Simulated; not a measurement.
Predict the output of the script below (the Python package of the program (0.2.0)).

Script `run_bend.py`:
```python
import warnings

import dft as az
from ase import Atoms

warnings.simplefilter("ignore", az.DeckWarning)

atoms = Atoms(["C", "S", "Sn", "F", "H", "H", "H"], positions=[
    [-0.814, -0.18, 0.4611],
    [0.0846, -1.506, -0.2772],
    [1.453, -0.0275, -1.6057],
    [2.495, 1.2101, -0.416],
    [-0.1852, 0.5265, 1.0048],
    [-1.371, 0.4561, -0.3534],
    [-1.6012, -0.5472, 1.1407],
])

first = az.Crystal.molecule_from_ase(atoms).calculation()
first = first.basis(gaussian="def2-SVP")
first = first.functional("B3LYP").relax(force_tolerance=0.02, max_steps=80)
atoms.positions = first.run(threads=1, pin="off").report["positions_ang"]

rows = []
for angle in [90, 100, 110, 120, 135, 150, 165, 179]:
    bent = atoms.copy()
    bent.set_angle(0, 1, 2, angle, indices=[2, 3])
    calc = az.Crystal.molecule_from_ase(bent).calculation()
    calc = calc.basis(gaussian="def2-SVP")
    calc = calc.functional("B3LYP")
    rows.append((angle, calc.run(threads=1, pin="off").report["free_energy_ev"]))
floor = min(e for _, e in rows)
for angle, e in rows:
    print(f"angle C0-S1-Sn2 = {angle:3d} deg   {1000 * (e - floor):9.1f} meV")
```

Output of `python run_bend.py`:
```text
angle C0-S1-Sn2 =  90 deg       313.3 meV
angle C0-S1-Sn2 = 100 deg         0.0 meV
angle C0-S1-Sn2 = 110 deg        21.7 meV
angle C0-S1-Sn2 = 120 deg       153.1 meV
angle C0-S1-Sn2 = 135 deg       428.3 meV
angle C0-S1-Sn2 = 150 deg       737.9 meV
angle C0-S1-Sn2 = 165 deg      1009.3 meV
angle C0-S1-Sn2 = 179 deg      1137.8 meV
```

The scan is rigid, and the energies are electronic, in a modest basis. The zero is the lowest point of the grid, which needn't be the minimum. def2 sets replace the cores of elements past krypton by effective core potentials. b3lyp holds the VWN-RPA fit, as in Gaussian; the form of ORCA and Turbomole is b3lyp5. Timing: 84 s on 1 thread of Arm Neoverse V1, with other jobs on the host, peak memory 0.26 GiB.
